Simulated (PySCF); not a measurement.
# AgH₄S₄−: ligand-field states

Aim: compute the ligand-field states of AgH₄S₄−.

Computed with PySCF 2.14.0 and routines of our own; the level stands in each step. Atoms count from 0.

## (1) The starting structure

9 atoms, charge -1, states of the metal's open shell are computed; geometry from: model geometry, bond lengths from ionic radii.

## (2) Ligand-field states: state-averaged CASSCF

Job settings and geometry (Å):

```
{"job": {"kind": "lf", "basis": {"metal": "x2c-TZVPall", "ligand": "x2c-SVPall"}, "nevpt": true}, "charge": -1, "metal": "Ag", "open_shell": "d8"}
Ag     0.000000     0.000000     0.000000
S      1.368320     1.368320     1.368320
H      0.579277     2.446038     1.512658
S     -1.368320    -1.368320     1.368320
H     -0.579277    -2.446038     1.512658
S     -1.368320     1.368320    -1.368320
H     -2.446038     0.579277    -1.512658
S      1.368320    -1.368320    -1.368320
H      2.446038    -0.579277    -1.512658
```

Method: state-averaged CASSCF of the metal d shell, SC-NEVPT2 on the averaged canonical orbitals, state-interaction spin-orbit coupling.

Command:

```sh
$ OMP_NUM_THREADS=1 python lf_run.py task.json out
```

The driver reads the jobs from task.json and runs them one after another.

Standard output:

```text
basis functions 155, electrons 116, active (8e, 5o)
stage 1: DIIS on the effective Fock matrix, level shift 0.30
cycle   1  E = -6907.9005928224  dE = -6.908e+03  max|g| = 1.277e+00
cycle   2  E = -6908.5415645039  dE = -6.410e-01  max|g| = 7.153e-01
cycle   3  E = -6908.7102331719  dE = -1.687e-01  max|g| = 1.783e-01
cycle   4  E = -6908.7405880248  dE = -3.035e-02  max|g| = 9.181e-02
cycle   5  E = -6908.8486474408  dE = -1.081e-01  max|g| = 8.145e-02
cycle   6  E = -6908.8998365004  dE = -5.119e-02  max|g| = 5.476e-02
cycle   7  E = -6908.9248532944  dE = -2.502e-02  max|g| = 4.572e-02
cycle   8  E = -6908.9473028699  dE = -2.245e-02  max|g| = 4.245e-02
cycle   9  E = -6908.9611118167  dE = -1.381e-02  max|g| = 2.908e-02
cycle  10  E = -6908.9660025671  dE = -4.891e-03  max|g| = 2.031e-02
cycle  11  E = -6908.9682704499  dE = -2.268e-03  max|g| = 1.411e-02
...
cycle  72  E = -6909.0318603417  dE = -3.514e-08  max|g| = 3.184e-05
cycle  73  E = -6909.0318603890  dE = -4.732e-08  max|g| = 6.439e-05
cycle  74  E = -6909.0318604464  dE = -5.739e-08  max|g| = 3.986e-05
cycle  75  E = -6909.0318605096  dE = -6.323e-08  max|g| = 5.321e-05
cycle  76  E = -6909.0318605694  dE = -5.974e-08  max|g| = 5.314e-05
cycle  77  E = -6909.0318606100  dE = -4.067e-08  max|g| = 3.619e-05
cycle  78  E = -6909.0318606324  dE = -2.237e-08  max|g| = 1.666e-05
cycle  80  E = -6909.0318606394  dE = -6.936e-09  max|g| = 1.299e-05
cycle  81  E = -6909.0318606437  dE = -4.347e-09  max|g| = 3.411e-05
cycle  82  E = -6909.0318606450  dE = -1.291e-09  max|g| = 1.782e-05
cycle  83  E = -6909.0318606458  dE = -7.749e-10  max|g| = 7.860e-06
converged average energy = -6909.0318606458

 mult deg   label        CASSCF/cm-1   NEVPT2/cm-1
   1   1   1A1                 0.0           0.0
   3   1   3T1            -60937.2        7380.2
   3   1   3T1            -62092.6        7624.1
   1   1   1T2            -52028.7        7652.6
   1   1   1E             -60785.6        7963.0
   3   1   3T1            -61791.7        8938.6
   1   1   1E             -61101.0        8975.9
   1   1   1T1            -57949.5       11692.1
   3   1   3T2            -55706.4       12278.2
   1   1   1T1            -39296.3       13296.2
   3   1   3T1            -43518.8       13571.2
   1   1   1T2            -51894.1       15427.9
   1   1   1T1            -48986.8       15675.4
   1   1   1E             -45705.7       15780.6
   3   1   3T1            -57331.6       16337.9
   1   1   1T2            -39198.7       16721.1
   1   1   1A1            -35378.1       17498.9
   1   1   1T2            -52661.5       17925.1
   3   1   3T2            -53082.9       18068.1
   1   1   1T1            -38112.3       18468.4
   1   1   1E             -10761.8       18642.6
   3   1   3A2            -51071.6       19041.6
   3   1   3T1            -40060.8       21247.6
   3   1   3T2            -36566.6       21549.6
   1   1   1T2            -29656.6       23950.1

spin-orbit levels / cm-1
      0.00  x1  1A1 1.00
   7328.89  x1  3T1 0.87 3T1 0.09
   7345.51  x1  3T1 0.97
   7350.61  x1  3T1 0.99
   7567.15  x1  3T1 0.69 1T2 0.30
   7569.97  x1  3T1 0.82 1E 0.10 3T1 0.06
   7604.94  x1  3T1 0.92 3T1 0.05
   7652.86  x1  1T2 0.67 3T1 0.30
   8029.93  x1  1E 0.87 3T1 0.12
   8941.59  x1  3T1 0.98
   8954.58  x1  3T1 0.89 1E 0.09
   8957.85  x1  3T1 0.97
   9002.80  x1  1E 0.89 3T1 0.08
  11655.85  x1  1T1 0.94 3T2 0.06
  12304.68  x1  3T2 0.99
  12309.02  x1  3T2 0.98
  12314.11  x1  3T2 0.94 1T1 0.05
  13314.22  x1  1T1 0.99
  13509.68  x1  3T1 0.98
  13587.91  x1  3T1 0.99
  13588.28  x1  3T1 0.99
  15373.61  x1  1T2 0.94 3T1 0.04
  15691.46  x1  1T1 0.99
  15786.94  x1  1E 0.99
  16332.96  x1  3T1 0.93 1T2 0.04
  16348.13  x1  3T1 1.00
  16365.76  x1  3T1 0.94 1T2 0.03
  16752.59  x1  1T2 0.94 3T1 0.06
  17560.19  x1  1A1 0.95
  17898.70  x1  1T2 0.98
```

It took 32 s on 1 thread of Arm Neoverse V1, shared host; peak memory 0.39 GiB.

Warnings kept with the result: an active orbital is not mainly the metal shell.

An active orbital is only 3 % metal, under the run's own bar for a metal shell, so levels, ζ, ground spin and magnetism of this run may not be those of the metal's shell and are not read here.

## (3) Ligand-field states: state-averaged CASSCF (bond length × 0.92)

Job settings and geometry (Å):

```
{"job": {"kind": "lf", "basis": {"metal": "x2c-TZVPall", "ligand": "x2c-SVPall"}, "nevpt": true, "reuse": true}, "charge": -1, "metal": "Ag", "open_shell": "d8"}
Ag     0.000000     0.000000     0.000000
S      1.258854     1.258854     1.258855
H      0.469811     2.336573     1.403192
S     -1.258854    -1.258854     1.258855
H     -0.469811    -2.336573     1.403192
S     -1.258854     1.258854    -1.258855
H     -2.336573     0.469811    -1.403192
S      1.258854    -1.258854    -1.258855
H      2.336573    -0.469811    -1.403192
```

Level: state-averaged CASSCF of the metal d shell, SC-NEVPT2 on the averaged canonical orbitals, state-interaction spin-orbit coupling.

Standard output:

```text
basis functions 155, electrons 116, active (8e, 5o)
start from the orbitals of the previous structure
stage 1: DIIS on the effective Fock matrix, level shift 0.30
cycle   1  E = -6906.0913750538  dE = -6.906e+03  max|g| = 9.275e+00
cycle   2  E = -6908.2847343454  dE = -2.193e+00  max|g| = 3.454e-01
cycle   3  E = -6908.5412039954  dE = -2.565e-01  max|g| = 1.280e-01
cycle   4  E = -6908.4914567504  dE =  4.975e-02  max|g| = 1.717e-01
cycle   5  E = -6908.5036357538  dE = -1.218e-02  max|g| = 1.263e-01
cycle   6  E = -6908.5980851097  dE = -9.445e-02  max|g| = 7.983e-02
cycle   7  E = -6908.6455480741  dE = -4.746e-02  max|g| = 1.167e-01
cycle   8  E = -6908.7246168873  dE = -7.907e-02  max|g| = 1.772e-01
cycle   9  E = -6908.7777089592  dE = -5.309e-02  max|g| = 2.106e-01
cycle  10  E = -6908.8267353058  dE = -4.903e-02  max|g| = 1.634e-01
...
cycle  54  E = -6908.9434663575  dE = -5.375e-06  max|g| = 6.339e-04
cycle  55  E = -6908.9434700843  dE = -3.727e-06  max|g| = 4.913e-04
cycle  56  E = -6908.9434728083  dE = -2.724e-06  max|g| = 2.614e-04
cycle  57  E = -6908.9434739678  dE = -1.159e-06  max|g| = 4.001e-04
cycle  58  E = -6908.9434742534  dE = -2.855e-07  max|g| = 1.940e-04
cycle  59  E = -6908.9434744434  dE = -1.900e-07  max|g| = 6.284e-05
cycle  60  E = -6908.9434744969  dE = -5.350e-08  max|g| = 2.984e-05
cycle  62  E = -6908.9434745076  dE = -1.076e-08  max|g| = 2.874e-05
cycle  63  E = -6908.9434745214  dE = -1.371e-08  max|g| = 2.390e-05
cycle  64  E = -6908.9434745245  dE = -3.170e-09  max|g| = 1.755e-05
cycle  65  E = -6908.9434745260  dE = -1.441e-09  max|g| = 7.912e-06
converged average energy = -6908.9434745260

 mult deg   label        CASSCF/cm-1   NEVPT2/cm-1
   1   1   1E                  0.0           0.0
   3   1   3T1               756.2         761.2
   3   1   3T1              -548.6        1099.5
   1   1   1T2              7889.2        2050.2
   3   1   3T1               880.2        3472.8
   1   1   1E               1892.2        3699.2
   1   1   1T2              4059.8        4096.7
   3   1   3T2              7846.7        7196.2
   3   1   3T1             19031.9        9833.5
   1   1   1T2             21199.8        9925.9
   1   1   1T2             11982.6        9936.0
   1   1   1T1             23726.8       10893.4
   1   1   1A1             16329.8       11706.8
   3   1   3T1              8286.5       12682.3
   1   1   1T1             15988.6       14072.8
   3   1   3T1             14669.0       14079.8
   1   1   1T1             24766.9       15230.5
   3   1   3T2             13839.3       15895.3
   1   1   1T2             14460.6       15952.8
   1   1   1A1             67660.9       16156.3
   1   1   1E              27902.2       16613.3
   3   1   3T2             27197.1       18705.7
   3   1   3A2             26088.3       21423.2
   1   1   1T2             34631.5       22057.2
   1   1   1E              54173.9       22306.9

spin-orbit levels / cm-1
      0.00  x1  1E 0.99
    747.24  x1  3T1 0.99
    749.80  x1  3T1 0.99
    750.58  x1  3T1 0.99
   1088.97  x1  3T1 0.99
   1089.89  x1  3T1 0.99
   1110.95  x1  3T1 0.98
   2033.54  x1  1T2 0.99
   3467.68  x1  3T1 0.99
   3474.99  x1  3T1 0.99
   3476.68  x1  3T1 0.99
   3701.08  x1  1E 0.99
   4088.46  x1  1T2 0.99
   7235.60  x1  3T2 0.99
   7237.22  x1  3T2 0.99
   7247.31  x1  3T2 0.99
   9553.31  x1  3T1 0.58 1T2 0.30 1T2 0.11
   9860.32  x1  3T1 0.96
   9864.03  x1  3T1 1.00
   9929.47  x1  1T2 0.78 1T2 0.16 3T1 0.05
  10181.77  x1  1T2 0.53 3T1 0.40 1T2 0.06
  10919.35  x1  1T1 1.00
  11716.51  x1  1A1 0.99
  12700.70  x1  3T1 1.00
  12701.84  x1  3T1 1.00
  12716.96  x1  3T1 0.99
  14074.22  x1  1T1 0.65 3T1 0.34
  14083.09  x1  3T1 0.99
  14085.28  x1  3T1 0.65 1T1 0.34
  14094.21  x1  3T1 0.98
```

Wall time 24 s (1 thread of Arm Neoverse V1, shared host); peak memory 0.41 GiB.

Warnings kept with the result: an active orbital is not mainly the metal shell.

An active orbital is only 5 % metal, under the run's own bar for a metal shell, so levels, ζ, ground spin and magnetism of this run may not be those of the metal's shell and are not read here.

## (4) Ligand-field states: state-averaged CASSCF (bond length × 0.96)

Job settings and geometry (Å):

```
{"job": {"kind": "lf", "basis": {"metal": "x2c-TZVPall", "ligand": "x2c-SVPall"}, "nevpt": true, "reuse": true}, "charge": -1, "metal": "Ag", "open_shell": "d8"}
Ag     0.000000     0.000000     0.000000
S      1.313587     1.313587     1.313588
H      0.524544     2.391306     1.457925
S     -1.313587    -1.313587     1.313588
H     -0.524544    -2.391306     1.457925
S     -1.313587     1.313587    -1.313588
H     -2.391306     0.524544    -1.457925
S      1.313587    -1.313587    -1.313588
H      2.391306    -0.524544    -1.457925
```

Level: state-averaged CASSCF of the metal d shell, SC-NEVPT2 on the averaged canonical orbitals, state-interaction spin-orbit coupling.

Standard output:

```text
basis functions 155, electrons 116, active (8e, 5o)
start from the orbitals of the previous structure
stage 1: DIIS on the effective Fock matrix, level shift 0.30
cycle   1  E = -6908.0932023609  dE = -6.908e+03  max|g| = 5.054e+00
cycle   2  E = -6908.4842736491  dE = -3.911e-01  max|g| = 2.763e-01
cycle   3  E = -6908.7152229184  dE = -2.309e-01  max|g| = 8.303e-02
cycle   4  E = -6908.6740785443  dE =  4.114e-02  max|g| = 2.013e-01
cycle   5  E = -6908.7329456267  dE = -5.887e-02  max|g| = 2.132e-01
cycle   6  E = -6908.7848700744  dE = -5.192e-02  max|g| = 2.376e-01
cycle   7  E = -6908.7905497773  dE = -5.680e-03  max|g| = 2.654e-01
cycle   8  E = -6908.7934591644  dE = -2.909e-03  max|g| = 2.748e-01
cycle   9  E = -6908.8013216443  dE = -7.862e-03  max|g| = 2.802e-01
cycle  10  E = -6908.8063947831  dE = -5.073e-03  max|g| = 2.743e-01
...
cycle  78  E = -6908.9995551930  dE = -1.048e-07  max|g| = 6.676e-05
cycle  79  E = -6908.9995552635  dE = -7.050e-08  max|g| = 4.835e-05
cycle  80  E = -6908.9995552907  dE = -2.724e-08  max|g| = 3.190e-05
cycle  81  E = -6908.9995553028  dE = -1.205e-08  max|g| = 2.275e-05
cycle  82  E = -6908.9995553104  dE = -7.584e-09  max|g| = 1.880e-05
cycle  83  E = -6908.9995553144  dE = -3.981e-09  max|g| = 1.412e-05
cycle  85  E = -6908.9995553164  dE = -2.052e-09  max|g| = 1.358e-05
cycle  86  E = -6908.9995553191  dE = -2.676e-09  max|g| = 1.372e-05
cycle  87  E = -6908.9995553203  dE = -1.172e-09  max|g| = 1.865e-05
cycle  88  E = -6908.9995553215  dE = -1.233e-09  max|g| = 1.045e-05
cycle  89  E = -6908.9995553227  dE = -1.239e-09  max|g| = 5.988e-06
converged average energy = -6908.9995553227

 mult deg   label        CASSCF/cm-1   NEVPT2/cm-1
   1   1   1E                  0.0           0.0
   3   1   3T1               228.4          20.9
   3   1   3T1              -996.2         299.3
   1   1   1T2              8163.8         951.0
   3   1   3T1              -158.7        2087.2
   1   1   1E                772.5        2164.7
   1   1   1T2              3502.8        3752.0
   1   1   1A1             64029.1        5559.0
   3   1   3T2              6304.0        5657.6
   3   1   3T1             17827.6        7618.2
   1   1   1T1             22257.2        8024.2
   1   1   1T2             10395.2        8602.3
   1   1   1T2             21125.4        9033.5
   1   1   1A1             15520.2        9876.7
   3   1   3T1              5720.8       10405.5
   1   1   1T1             13524.8       10921.6
   3   1   3A2             12163.3       12457.9
   3   1   3T2             10514.4       12859.8
   1   1   1T1             23344.1       12893.8
   1   1   1T2             11068.7       12901.3
   1   1   1A1             26074.8       13062.6
   3   1   3T2             25282.9       15970.8
   1   1   1E              51657.0       16885.9
   3   1   3T1             22860.1       17120.6
   1   1   1T2             32374.8       18851.0

spin-orbit levels / cm-1
      0.00  x1  1E 0.56 3T1 0.30 3T1 0.13
     89.03  x1  3T1 0.98
     92.51  x1  3T1 0.99
    129.22  x1  3T1 0.68 1E 0.29
    370.74  x1  3T1 0.99
    375.29  x1  3T1 0.98
    452.07  x1  3T1 0.83 1E 0.14
   1019.01  x1  1T2 0.98
   2181.67  x1  3T1 0.99
   2193.28  x1  3T1 0.98
   2198.26  x1  3T1 0.98
   2275.79  x1  1E 0.98
   3830.94  x1  1T2 0.99
   5651.49  x1  1A1 0.99
   5786.84  x1  3T2 0.98
   5789.37  x1  3T2 0.99
   5798.31  x1  3T2 0.99
   7638.76  x1  3T1 0.95
   7736.04  x1  3T1 0.99
   7737.53  x1  3T1 0.99
   8140.53  x1  1T1 1.00
   8666.16  x1  1T2 0.96
   9171.33  x1  1T2 0.98
   9975.10  x1  1A1 0.99
  10515.67  x1  3T1 1.00
  10516.81  x1  3T1 1.00
  10544.96  x1  3T1 0.97
  11022.27  x1  1T1 0.99
  12504.11  x1  3A2 0.90 3T2 0.10
  12509.55  x1  3A2 0.88 3T2 0.06 1T2 0.03
```

Run time: 30 s. Hardware: 1 thread of Arm Neoverse V1, shared host; peak memory 0.41 GiB.

Warnings kept with the result: an active orbital is not mainly the metal shell.

An active orbital is only 10 % metal, under the run's own bar for a metal shell, so levels, ζ, ground spin and magnetism of this run may not be those of the metal's shell and are not read here.

[end of part 1 of 2]
